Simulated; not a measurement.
# Ba3CaF8: the cell at several levels of theory, part 3 of 3

The system is Ba3CaF8, fluorite host, a generated structure that needn't be the ground state.

Plane waves. The steps go on from the part before.

## Step 4: PBEsol: cell and atoms

The cell of step 2 is the starting point.

input.yaml

```yaml
crystal:
  lattice:
    - [4.2683189365, -6.0887013495, 0.0]
    - [4.2683189365, 6.0887013495, 0.0]
    - [0.0, 0.0, 4.3137769828]
  atoms:
    - { symbol: Ba, position: [0.0, 0.5, 0.0] }
    - { symbol: F, position: [0.3499143287, 0.1127021146, 0.5] }
    - { symbol: F, position: [0.1127021146, 0.3499143287, 0.5] }
    - { symbol: Ba, position: [0.5, 0.5, 0.5] }
    - { symbol: F, position: [0.8863613601, 0.1136386399, 0.0] }
    - { symbol: F, position: [0.6249146106, 0.3750853894, 0.0] }
    - { symbol: Ca, position: [0.0, 0.0, 0.5] }
    - { symbol: F, position: [0.3750853894, 0.6249146106, 0.0] }
    - { symbol: F, position: [0.1136386399, 0.8863613601, 0.0] }
    - { symbol: Ba, position: [0.5, 0.0, 0.0] }
    - { symbol: F, position: [0.8872978854, 0.6500856713, 0.5] }
    - { symbol: F, position: [0.6500856713, 0.8872978854, 0.5] }
kpoints:
  mp_grid: { grid: [4, 4, 6] }
hamiltonian:
  xc: pbesol
scf:
  occupations: { method: fermi_dirac, width: 0.02 }
relax:
  f_tol: 0.005
  cell: {}
```

The log of the run:

```text
Engine: dft, x86_64-unknown-linux-gnu
Pseudopotentials: kind: paw
Pseudopotential: Ba, paw, valence charge 10, recommended cutoff 420 eV (normal), Ba.paw
Pseudopotential: F, paw, valence charge 7, recommended cutoff 420 eV (normal), F.paw
Pseudopotential: Ca, paw, valence charge 10, recommended cutoff 420 eV (normal), Ca.paw
Functional definition: PBEsol
  exchange = pbesol_x
  correlation = pbesol_c
Crystal: 12 atoms, lattice volume = 224.217 Å³
Basis set: ecut = 420 eV, 4365 PW (Γ), exchange–correlation on 100×100×60 points (8 copies of the dense FFT grid, shifted against one another)
Bands: 60, of which v1, the nominal top of the filled ones, is band 48 counted from 1 (47 counted from 0)
Symmetry: 8 space group operations
Space group: Cmmm (ITA 65), of the structure as read, at distance tolerance 6.1e-5 Å
k-points: 28 of 96
Non-local potential: Ba, projectors of the file, l = 0: 3, l = 1: 2, l = 2: 2, l = 3: 2
Non-local potential: F, projectors of the file, l = 0: 2, l = 1: 2, l = 2: 1
Non-local potential: Ca, projectors of the file, l = 0: 3, l = 1: 2, l = 2: 2
PAW form: soft (Blöchl's): semilocal exchange-correlation on the pseudo side does not see the compensation charge
PAW frozen core: Ba, regenerated for the run's functional, and the local potential with it (the file was generated under x = pbe(κ = 0.804, μ = 0.2195149727645171), c = pbe(β = 0.06672455060314922))
PAW frozen core: F, regenerated for the run's functional, and the local potential with it (the file was generated under x = pbe(κ = 0.804, μ = 0.2195149727645171), c = pbe(β = 0.06672455060314922))
PAW frozen core: Ca, regenerated for the run's functional, and the local potential with it (the file was generated under x = pbe(κ = 0.804, μ = 0.2195149727645171), c = pbe(β = 0.06672455060314922))
PAW one-centre angular grid: Ba, 194 points (default); XC on 64 Gauss nodes
PAW one-centre angular grid: F, 110 points (default); XC on 64 Gauss nodes
PAW one-centre angular grid: Ca, 110 points (default); XC on 64 Gauss nodes
Initial density: superposition of atomic densities (neutral atoms: chi_scale 0, normalization atom), corrected by the library's trained network
Initial wavefunctions: pseudopotential atomic-orbital guess
Functional: x = pbesol(κ = 0.804, μ = 0.12345679012345678), c = pbesol(β = 0.046)
SCF iter   1: F=—  HF=-25809.218186 eV  |F-HF|=—  |Δ(HF+E_count)|=         —  Δρ=1.25e-2  dr2=2.28e-1  ethr=1.77e-3  ⟨swp⟩=10.3  Hψ=8890  notcnv=0
preconditioner: auto → Resta (q_TF=auto, 2.369 Å⁻¹)  ε∞=3.2  [insulator: Δε(μ)=5.821 eV  Ē_g=16.385 eV  σ=0.020 eV  W_gap=1.00  n_scr=56 (ndim 8)  ℏωp=24.0 eV  f_vac=0.132  D(μ)=0.00/eV (n_scr^D=0)  ε∞_Penn≈3.2]
SCF iter   2: F=—  HF=-25809.159247 eV  |F-HF|=—  |Δ(HF+E_count)|=   5.89e-2  Δρ=3.08e-3  dr2=9.12e-3  ethr=2.37e-4  ⟨swp⟩=3.0  Hψ=3359  notcnv=0  defer=224
SCF iter   3: F=—  HF=-25809.157334 eV  |F-HF|=—  |Δ(HF+E_count)|=   1.91e-3  Δρ=6.88e-4  dr2=8.02e-4  ethr=9.50e-6  ⟨swp⟩=2.3  Hψ=2766  notcnv=0  defer=224
SCF iter   4: F=—  HF=-25809.157532 eV  |F-HF|=—  |Δ(HF+E_count)|=   1.98e-4  Δρ=1.48e-4  dr2=4.70e-5  ethr=8.35e-7  ⟨swp⟩=2.1  Hψ=2914  notcnv=0  defer=224
SCF iter   5: F=—  HF=-25809.157984 eV  |F-HF|=—  |Δ(HF+E_count)|=   4.52e-4  Δρ=9.07e-5  dr2=1.30e-5  ethr=4.90e-8  ⟨swp⟩=2.0  Hψ=2912  notcnv=0  defer=224
SCF iter   6: F=—  HF=-25809.157984 eV  |F-HF|=—  |Δ(HF+E_count)|=   1.41e-7  Δρ=2.61e-5  dr2=1.36e-6  ethr=1.35e-8  ⟨swp⟩=2.0  Hψ=2688  notcnv=0  defer=224
SCF iter   7: F=-25809.157985 eV  HF=-25809.157985 eV  |F-HF|=1.06e-7  |Δ(HF+E_count)|=   1.03e-6  Δρ=6.34e-6  dr2=9.13e-8  ethr=1.04e-10  ⟨swp⟩=3.8  Hψ=7013  notcnv=0
SCF 1 converged in 7 iterations: F = -25809.157985 eV  dr2 = 9.13e-8
relax step   1: F+E_penalty+E_count = -25809.15798540 eV  Δ(F+E_penalty+E_count) = +0.000e0 eV  max|allowed force component| = 3.741e-2 eV/Å  Δτ_max = 0.0000 Å  P = -3.014 GPa  Ω = 224.217 Å³  (7 SCF iters, dr2 threshold 1.00e-7 eV, accepted)
Crystal: 12 atoms, lattice volume = 200.179 Å³
Basis set: ecut = 420 eV, 3883 PW (Γ), exchange–correlation on 100×100×60 points (8 copies of the dense FFT grid, shifted against one another)
Initial density: handed on by an earlier stage of this run
Initial wavefunctions: those handed on with the density
iter 1 solved again at ethr=2.52e-4 eV; its pass at ethr=3.10e-3 eV (dr2=2.42e-1 eV) is discarded
SCF iter   1: F=—  HF=-25809.098784 eV  |F-HF|=—  |Δ(HF+E_count)|=         —  Δρ=1.09e-2  dr2=2.50e-1  ethr=2.52e-4  ⟨swp⟩=2.5  Hψ=8594  notcnv=0
preconditioner: auto → Resta (q_TF=auto, 2.414 Å⁻¹)  ε∞=3.3  [insulator: Δε(μ)=6.290 eV  Ē_g=16.751 eV  σ=0.020 eV  W_gap=1.00  n_scr=56 (ndim 8)  ℏωp=25.4 eV  f_vac=0.093  D(μ)=0.00/eV (n_scr^D=0)  ε∞_Penn≈3.3]
SCF iter   2: F=—  HF=-25809.035248 eV  |F-HF|=—  |Δ(HF+E_count)|=   6.35e-2  Δρ=5.87e-3  dr2=4.74e-2  ethr=2.52e-4  ⟨swp⟩=3.1  Hψ=2993  notcnv=0
SCF iter   3: F=—  HF=-25809.027379 eV  |F-HF|=—  |Δ(HF+E_count)|=   7.87e-3  Δρ=2.34e-3  dr2=1.49e-2  ethr=4.94e-5  ⟨swp⟩=3.0  Hψ=3228  notcnv=0  defer=224
SCF iter   4: F=—  HF=-25809.029204 eV  |F-HF|=—  |Δ(HF+E_count)|=   1.82e-3  Δρ=5.28e-4  dr2=8.14e-4  ethr=1.55e-5  ⟨swp⟩=3.0  Hψ=2599  notcnv=0  defer=224
SCF iter   5: F=—  HF=-25809.030192 eV  |F-HF|=—  |Δ(HF+E_count)|=   9.89e-4  Δρ=2.55e-4  dr2=1.11e-4  ethr=8.48e-7  ⟨swp⟩=2.9  Hψ=2909  notcnv=0  defer=224
SCF iter   6: F=—  HF=-25809.030316 eV  |F-HF|=—  |Δ(HF+E_count)|=   1.24e-4  Δρ=2.02e-4  dr2=5.04e-5  ethr=1.15e-7  ⟨swp⟩=2.0  Hψ=2791  notcnv=0  defer=224
SCF iter   7: F=—  HF=-25809.030339 eV  |F-HF|=—  |Δ(HF+E_count)|=   2.29e-5  Δρ=5.04e-5  dr2=3.80e-6  ethr=5.25e-8  ⟨swp⟩=2.0  Hψ=2513  notcnv=0  defer=224
SCF iter   8: F=-25809.030347 eV  HF=-25809.030347 eV  |F-HF|=4.38e-7  |Δ(HF+E_count)|=   7.45e-6  Δρ=1.20e-5  dr2=2.26e-7  ethr=1.25e-9  ⟨swp⟩=4.1  Hψ=5824  notcnv=0
SCF 2 converged in 8 iterations: F = -25809.030347 eV  dr2 = 2.26e-7
relax step   2: F+E_penalty+E_count = -25809.03034706 eV  Δ(F+E_penalty+E_count) = +1.276e-1 eV  max|allowed force component| = 5.453e-1 eV/Å  Δτ_max = 0.0580 Å  P = +5.637 GPa  Ω = 200.179 Å³  energy of the carried Pulay correction = +7.227e-2 eV  (8 SCF iters, dr2 threshold 1.20e-6 eV, rejected (line search))
Crystal: 12 atoms, lattice volume = 214.129 Å³
Basis set: ecut = 420 eV, 4193 PW (Γ), exchange–correlation on 100×100×60 points (8 copies of the dense FFT grid, shifted against one another)
iter 1 solved again at ethr=1.28e-4 eV; its pass at ethr=3.10e-3 eV (dr2=1.22e-1 eV) is discarded
SCF iter   1: F=—  HF=-25809.325698 eV  |F-HF|=—  |Δ(HF+E_count)|=         —  Δρ=8.97e-3  dr2=1.26e-1  ethr=1.28e-4  ⟨swp⟩=2.9  Hψ=8336  notcnv=0
preconditioner: auto → Resta (q_TF=auto, 2.387 Å⁻¹)  ε∞=3.2  [insulator: Δε(μ)=6.405 eV  Ē_g=16.765 eV  σ=0.020 eV  W_gap=1.00  n_scr=56 (ndim 8)  ℏωp=24.6 eV  f_vac=0.131  D(μ)=0.00/eV (n_scr^D=0)  ε∞_Penn≈3.2]
SCF iter   2: F=—  HF=-25809.289372 eV  |F-HF|=—  |Δ(HF+E_count)|=   3.63e-2  Δρ=4.78e-3  dr2=2.90e-2  ethr=1.28e-4  ⟨swp⟩=3.1  Hψ=2928  notcnv=0
SCF iter   3: F=—  HF=-25809.283459 eV  |F-HF|=—  |Δ(HF+E_count)|=   5.91e-3  Δρ=1.80e-3  dr2=7.09e-3  ethr=3.02e-5  ⟨swp⟩=2.6  Hψ=3255  notcnv=0  defer=112
SCF iter   4: F=—  HF=-25809.283649 eV  |F-HF|=—  |Δ(HF+E_count)|=   1.90e-4  Δρ=5.45e-4  dr2=7.77e-4  ethr=7.38e-6  ⟨swp⟩=2.7  Hψ=2624  notcnv=0  defer=112
SCF iter   5: F=—  HF=-25809.284300 eV  |F-HF|=—  |Δ(HF+E_count)|=   6.51e-4  Δρ=1.24e-4  dr2=4.16e-5  ethr=8.10e-7  ⟨swp⟩=3.0  Hψ=2893  notcnv=0  defer=112
SCF iter   6: F=—  HF=-25809.284699 eV  |F-HF|=—  |Δ(HF+E_count)|=   3.99e-4  Δρ=1.58e-4  dr2=3.19e-5  ethr=4.33e-8  ⟨swp⟩=2.0  Hψ=2912  notcnv=0  defer=112
SCF iter   7: F=—  HF=-25809.284700 eV  |F-HF|=—  |Δ(HF+E_count)|=   1.73e-6  Δρ=2.06e-5  dr2=7.27e-7  ethr=3.32e-8  ⟨swp⟩=2.0  Hψ=2800  notcnv=0  defer=112
SCF iter   8: F=—  HF=-25809.284771 eV  |F-HF|=—  |Δ(HF+E_count)|=   7.02e-5  Δρ=4.81e-6  dr2=5.39e-8  ethr=7.57e-10  ⟨swp⟩=2.0  Hψ=2740  notcnv=0  defer=111
SCF iter   9: F=—  HF=-25809.284771 eV  |F-HF|=—  |Δ(HF+E_count)|=   1.72e-7  Δρ=5.04e-6  dr2=3.24e-8  ethr=5.61e-11  ⟨swp⟩=2.0  Hψ=2812  notcnv=0  defer=111
SCF iter  10: F=—  HF=-25809.284771 eV  |F-HF|=—  |Δ(HF+E_count)|=   4.31e-9  Δρ=1.08e-6  dr2=1.84e-9  ethr=3.37e-11  ⟨swp⟩=2.0  Hψ=2799  notcnv=0  defer=111
SCF iter  11: F=-25809.284771 eV  HF=-25809.284771 eV  |F-HF|=8.37e-11  |Δ(HF+E_count)|=   2.20e-9  Δρ=1.82e-7  dr2=7.66e-11  ethr=1.00e-12  ⟨swp⟩=3.4  Hψ=6899  notcnv=0
SCF 3 converged in 11 iterations: F = -25809.284771 eV  dr2 = 7.66e-11
relax step   3: F+E_penalty+E_count = -25809.28477078 eV  Δ(F+E_penalty+E_count) = -1.268e-1 eV  max|allowed force component| = 1.127e-1 eV/Å  Δτ_max = 0.0197 Å  P = -0.169 GPa  Ω = 214.129 Å³  energy of the carried Pulay correction = +2.936e-2 eV  (11 SCF iters, accepted)
[... 10 lines left out ...]
relax step   4: F+E_penalty+E_count = -25809.29013767 eV  Δ(F+E_penalty+E_count) = -5.367e-3 eV  max|allowed force component| = 3.122e-2 eV/Å  Δτ_max = 0.0199 Å  P = +0.050 GPa  Ω = 213.663 Å³  energy of the carried Pulay correction = +3.075e-2 eV  (5 SCF iters, dr2 threshold 7.94e-7 eV, accepted)
[... 9 lines left out ...]
relax step   5: F+E_penalty+E_count = -25809.29022976 eV  Δ(F+E_penalty+E_count) = -9.209e-5 eV  max|allowed force component| = 9.550e-4 eV/Å  Δτ_max = 0.0039 Å  P = +0.001 GPa  Ω = 213.770 Å³  energy of the carried Pulay correction = +3.043e-2 eV  (5 SCF iters, dr2 threshold 6.09e-8 eV, accepted)
[... 10 lines left out ...]
relax step   6: F+E_penalty+E_count = -25809.26785205 eV  Δ(F+E_penalty+E_count) = +2.238e-2 eV  max|allowed force component| = 9.969e-4 eV/Å  Δτ_max = 0.0000 Å  P = -0.237 GPa  Ω = 213.770 Å³  stress off target by 2.47e-1 GPa  SCF on the basis re-selected at this cell (its energy is not comparable with the rows above)  (6 SCF iters)
[... 12 lines left out ...]
relax step   7: F+E_penalty+E_count = -25809.27034927 eV  Δ(F+E_penalty+E_count) = -2.497e-3 eV  max|allowed force component| = 1.076e-3 eV/Å  Δτ_max = 0.0006 Å  P = -0.024 GPa  Ω = 213.108 Å³  energy of the carried Pulay correction = +1.952e-3 eV  (6 SCF iters, dr2 threshold 1.52e-7 eV, accepted)
iter 1 solved again at ethr=1.12e-7 eV; its pass at ethr=3.10e-3 eV (dr2=1.07e-4 eV) is discarded
SCF iter   1: F=—  HF=-25809.268032 eV  |F-HF|=—  |Δ(HF+E_count)|=         —  Δρ=3.26e-5  dr2=3.74e-7  ethr=1.12e-7  ⟨swp⟩=3.0  Hψ=13793  notcnv=0
preconditioner: auto → Resta (q_TF=auto, 2.389 Å⁻¹)  ε∞=3.2  [insulator: Δε(μ)=6.235 eV  Ē_g=16.702 eV  σ=0.020 eV  W_gap=1.00  n_scr=56 (ndim 8)  ℏωp=24.7 eV  f_vac=0.118  D(μ)=0.00/eV (n_scr^D=0)  ε∞_Penn≈3.2]
SCF iter   2: F=—  HF=-25809.268314 eV  |F-HF|=—  |Δ(HF+E_count)|=   2.82e-4  Δρ=1.41e-5  dr2=1.08e-7  ethr=3.90e-10  ⟨swp⟩=3.0  Hψ=3085  notcnv=0
SCF iter   3: F=—  HF=-25809.268314 eV  |F-HF|=—  |Δ(HF+E_count)|=   6.96e-8  Δρ=6.70e-6  dr2=1.93e-8  ethr=1.12e-10  ⟨swp⟩=2.0  Hψ=2410  notcnv=0
SCF iter   4: F=—  HF=-25809.268314 eV  |F-HF|=—  |Δ(HF+E_count)|=   3.42e-8  Δρ=1.48e-6  dr2=2.80e-9  ethr=2.01e-11  ⟨swp⟩=2.0  Hψ=2940  notcnv=0
SCF iter   5: F=—  HF=-25809.268314 eV  |F-HF|=—  |Δ(HF+E_count)|=   1.40e-9  Δρ=4.16e-7  dr2=4.53e-10  ethr=2.92e-12  ⟨swp⟩=2.0  Hψ=2839  notcnv=0
SCF iter   6: F=—  HF=-25809.268314 eV  |F-HF|=—  |Δ(HF+E_count)|=   1.56e-9  Δρ=2.68e-7  dr2=1.32e-10  ethr=1.00e-12  ⟨swp⟩=6.1  Hψ=6735  notcnv=0
SCF iter   7: F=-25809.268314 eV  HF=-25809.268314 eV  |F-HF|=7.28e-12  |Δ(HF+E_count)|=  3.93e-10  Δρ=9.23e-8  dr2=1.10e-11  ethr=1.00e-12  ⟨swp⟩=4.0  Hψ=5130  notcnv=0
SCF 8 converged in 7 iterations: F = -25809.268314 eV  dr2 = 1.10e-11
relax step   8: F+E_penalty+E_count = -25809.26831373 eV  Δ(F+E_penalty+E_count) = +2.036e-3 eV  max|allowed force component| = 1.048e-3 eV/Å  Δτ_max = 0.0000 Å  P = -0.035 GPa  Ω = 213.108 Å³  stress off target by 4.00e-2 GPa  SCF on the basis re-selected at this cell (its energy is not comparable with the rows above)  (7 SCF iters)
basis re-selected at this cell: Δ(F+E_penalty+E_count) = +2.036e-3 eV, ΔP = -0.012 GPa vs the last step (what re-selecting the basis moved, of the pressure what is left beyond the Pulay correction that the steps carried, after the strain that the cell walked since its last selection, with what the two solves' SCF thresholds leave and, on support functions, any second-order correction that the steps lacked; it is no measure of the basis error at this ecutwfc). This SCF's stress stands 4.00e-2 GPa from its target on what of the cell is left free (relax.cell.stress_tol is 5.00e-2 GPa) and its largest allowed force component is 1.05e-3 eV/Å (relax.f_tol is 5.00e-3 eV/Å): within both
SCF converged after 7 iterations
Free energy (F): -25809.268314 eV
Harris-Foulkes:  -25809.268314 eV  (|F-HF|=7.28e-12)
Internal energy: -25809.268314 eV  (E = F + TS)
E sigma→0 (E₀):  -25809.268314 eV
Fermi energy:    6.945851 eV
--- Per-component energies (eV) ---
  E_band       = -472.741409
  E_kinetic    = 2440.724205
  E_local      = -6465.619981  (includes V_loc(G=0)·N_el)
  E_nonlocal   = 829.020939
  E_hartree    = 2411.218312
  E_xc         = -1272.954747
  E_vxc        = -1397.978972  (∫ρ·V_xc dr)
  E_paw        = -17806.647684  (= ΣΔE_a)
  E_vpaw       = -701.340327  (= ΣTr[D̂ρ^β])
  E_aug_tail   = 0.016235  (compensation charges beyond the density's cutoff)
  E_ewald      = -5945.938227
  E_core_change = 0.912635  (= ΣΔE_core)
  E_smearing   = -0.000000  (= −TS)
  E_closure    = -0.000000  (closes the sum)
  Σ components = -25809.268314   (vs F -25809.268314, Δ=0.00e0)
--- Forces (eV/Å), atoms counted from 1 ---
  atom   1  Ba     0.00000000     0.00000000     0.00000000
  atom   2  F      0.00033936    -0.00026585     0.00000000
  atom   3  F      0.00033936     0.00026585     0.00000000
  atom   4  Ba    -0.00000000     0.00000000     0.00000000
  atom   5  F      0.00000000    -0.00104788     0.00000000
  atom   6  F      0.00000000     0.00015963     0.00000000
  atom   7  Ca    -0.00000000     0.00000000     0.00000000
  atom   8  F      0.00000000    -0.00015963     0.00000000
  atom   9  F      0.00000000     0.00104788     0.00000000
  atom  10  Ba     0.00000000     0.00000000     0.00000000
  atom  11  F     -0.00033936    -0.00026585     0.00000000
  atom  12  F     -0.00033936     0.00026585     0.00000000
  max |Σ_I F_I| component: 0.00e0 eV/Å
--- Stress (GPa, compression-positive) ---
       -0.031793       0.000000       0.000000
        0.000000      -0.039955       0.000000
        0.000000       0.000000      -0.034733
  P = ⅓ Tr σ = -0.0355 GPa (-0.355 kbar)
--- Band table (eV; the first three rows and the last of 28) ---
  k-point 0: bands = ["-32.6740", "-19.6310", "-19.2452", "-19.2393", "-16.3952", "-16.1204", "-16.0389", "-15.9209", "-15.6269", "-15.6213", "-15.2800", "-15.2190", "-13.7240", "-13.5569", "-13.5341", "-4.8739", "-4.8704", "-4.5801", "-4.5341", "-4.4735", "-4.4532", "-4.4011", "-4.3055", "-4.1205", "1.3095", "1.4157", "1.4825", "1.5388", "2.0724", "2.1150", "2.1286", "2.1478", "2.3665", "2.4532", "2.6241", "2.6798", "2.6955", "2.7182", "2.7256", "2.7458", "3.0071", "3.1517", "3.1965", "3.2019", "3.2525", "3.4196", "3.5680", "3.7871", "10.0486", "10.8400", "12.2349", "12.3804", "12.4810", "12.4907", "12.5639", "12.6658", "12.6670", "12.8278", "12.8330", "12.9278"]
  k-point 1: bands = ["-32.6732", "-19.5816", "-19.2377", "-19.2124", "-16.3824", "-16.1700", "-16.0323", "-15.8984", "-15.6807", "-15.6682", "-15.3514", "-15.2230", "-13.6432", "-13.5636", "-13.5556", "-4.8458", "-4.8375", "-4.6524", "-4.5485", "-4.5335", "-4.4649", "-4.4381", "-4.3352", "-4.1969", "1.4329", "1.5426", "1.6274", "1.6603", "2.0735", "2.1498", "2.1744", "2.2384", "2.3538", "2.5054", "2.5180", "2.6284", "2.6682", "2.6885", "2.7136", "2.7517", "2.9413", "2.9865", "3.1873", "3.3173", "3.3737", "3.4092", "3.5164", "3.7862", "10.4263", "11.0395", "11.6031", "11.9719", "12.3664", "12.4599", "12.5010", "12.6047", "12.8385", "13.0155", "13.0490", "13.3542"]
  k-point 2: bands = ["-32.6717", "-19.4617", "-19.2397", "-19.1566", "-16.3566", "-16.2684", "-16.0190", "-15.8497", "-15.7927", "-15.7637", "-15.4767", "-15.2335", "-13.6236", "-13.5530", "-13.4985", "-4.8426", "-4.7999", "-4.7697", "-4.6160", "-4.5274", "-4.5173", "-4.4856", "-4.3959", "-4.3427", "1.6560", "1.6757", "1.8368", "2.0448", "2.0850", "2.1938", "2.2249", "2.2616", "2.2718", "2.4291", "2.5238", "2.6068", "2.6566", "2.6640", "2.7403", "2.8164", "2.9366", "2.9372", "3.1760", "3.2171", "3.4539", "3.4565", "3.4822", "3.7972", "10.9022", "11.0562", "11.4374", "11.6714", "12.4382", "12.5283", "12.6190", "12.9270", "12.9607", "13.0048", "13.1580", "13.4236"]
  k-point 27: bands = ["-32.6709", "-19.3697", "-19.2652", "-19.1278", "-16.4792", "-16.1801", "-16.0959", "-15.9165", "-15.7561", "-15.7142", "-15.6199", "-15.1413", "-13.6613", "-13.5648", "-13.4454", "-4.9484", "-4.9369", "-4.7999", "-4.7352", "-4.5371", "-4.4404", "-4.4322", "-4.3581", "-4.2470", "1.3495", "1.4383", "1.9110", "1.9302", "1.9860", "2.1093", "2.1966", "2.3627", "2.5663", "2.5910", "2.6091", "2.6195", "2.7461", "2.7581", "2.9420", "3.0431", "3.0927", "3.1326", "3.1991", "3.2222", "3.2369", "3.3513", "3.5042", "3.6493", "10.3359", "11.0552", "12.1452", "12.3562", "12.3689", "12.5699", "12.5996", "12.8116", "12.8172", "12.8987", "13.0496", "13.2992"]
--- Relaxed structure (6 steps of the walk, 5 accepted, 2 SCFs on fresh bases) ---
  F+E_penalty+E_count = -25809.26831373 eV   max|allowed force component| = 1.048e-3 eV/Å   (the final SCF, on the basis selected at the relaxed cell)
  cell:  # Å, volume = 213.1078 Å³
    - [4.1970687793610395, -5.990043123888989, 0.0]
    - [4.1970687793610395, 5.990043123888989, 0.0]
    - [0.0, 0.0, 4.238316010857561]
  atoms:
    - { symbol: Ba, position: [0.0, 0.5, 0.0] }
    - { symbol: F, position: [0.34969333950198667, 0.11282632757392598, 0.49999999999999994] }
    - { symbol: F, position: [0.11282632757392598, 0.34969333950198667, 0.49999999999999994] }
    - { symbol: Ba, position: [0.5, 0.5, 0.49999999999999994] }
    - { symbol: F, position: [0.8867217257622648, 0.11327827423773518, 0.0] }
    - { symbol: F, position: [0.6248509344806797, 0.37514906551932026, 0.0] }
    - { symbol: Ca, position: [-2.8063344022368746e-20, -5.804858381285804e-21, 0.49999999999999994] }
    - { symbol: F, position: [0.37514906551932026, 0.6248509344806797, 0.0] }
    - { symbol: F, position: [0.11327827423773518, 0.8867217257622648, 0.0] }
    - { symbol: Ba, position: [0.5, 0.0, 0.0] }
    - { symbol: F, position: [0.887173672426074, 0.6503066604980133, 0.49999999999999994] }
    - { symbol: F, position: [0.6503066604980133, 0.887173672426074, 0.49999999999999994] }
```

It took 25 s on 1 × NVIDIA H100 80GB HBM3 with 2 threads of AMD EPYC 7R13 (Zen 3), shared host; peak host memory 1.3 GiB.

Ionic steps:

```tsv
step	energy change (meV/atom)	largest force (eV/Å)	pressure (GPa)	volume (Å³/atom)
1	0.0	0.0374	-3.01	18.685
2*	10.6	0.5453	5.64	16.682
3	-10.6	0.1127	-0.17	17.844
4	-11.0	0.0312	0.05	17.805
5	-11.0	0.0010	0.00	17.814
6	-9.2	0.0010	-0.24	17.814
7	-9.4	0.0011	-0.02	17.759
8	-9.2	0.0010	-0.04	17.759
```

A star marks a trial step that the optimiser took back.

Steps 6, 8 solve the same cell on a plane-wave basis chosen anew, so the energy can jump there without a move.

The table lists every geometry solved, with passes on a fresh basis, whose energies don't compare exactly with the rows above.

|  | before | after | change |
| --- | --- | --- | --- |
| a (Å) | 8.537 | 8.394 | -1.67 % |
| b (Å) | 12.177 | 11.980 | -1.62 % |
| c (Å) | 4.314 | 4.238 | -1.75 % |
| volume (Å³/atom) | 18.685 | 17.759 | -4.95 % |
| shortest distance (Å) | 2.446 | 2.404 | -1.72 % |
| space group | Cmmm | Cmmm | same |

## Step 5: All levels compared

What follows sums up all 3 parts.

| level | a (Å) | b (Å) | c (Å) | volume (Å³/atom) | space group | SCF geometries |
| --- | --- | --- | --- | --- | --- | --- |
| PBE | 8.537 | 12.177 | 4.314 | 18.685 | Cmmm | 9 |
| r2SCAN | 8.456 | 12.076 | 4.269 | 18.163 | Cmmm | 6 |
| PBEsol | 8.394 | 11.980 | 4.238 | 17.759 | Cmmm | 8 |

The first relaxation changed the volume by +6.1 % from the start. The volume runs from PBEsol (least) to PBE (most), a spread of 5.2 %, or 1.7 % in length if all axes shared it alike.
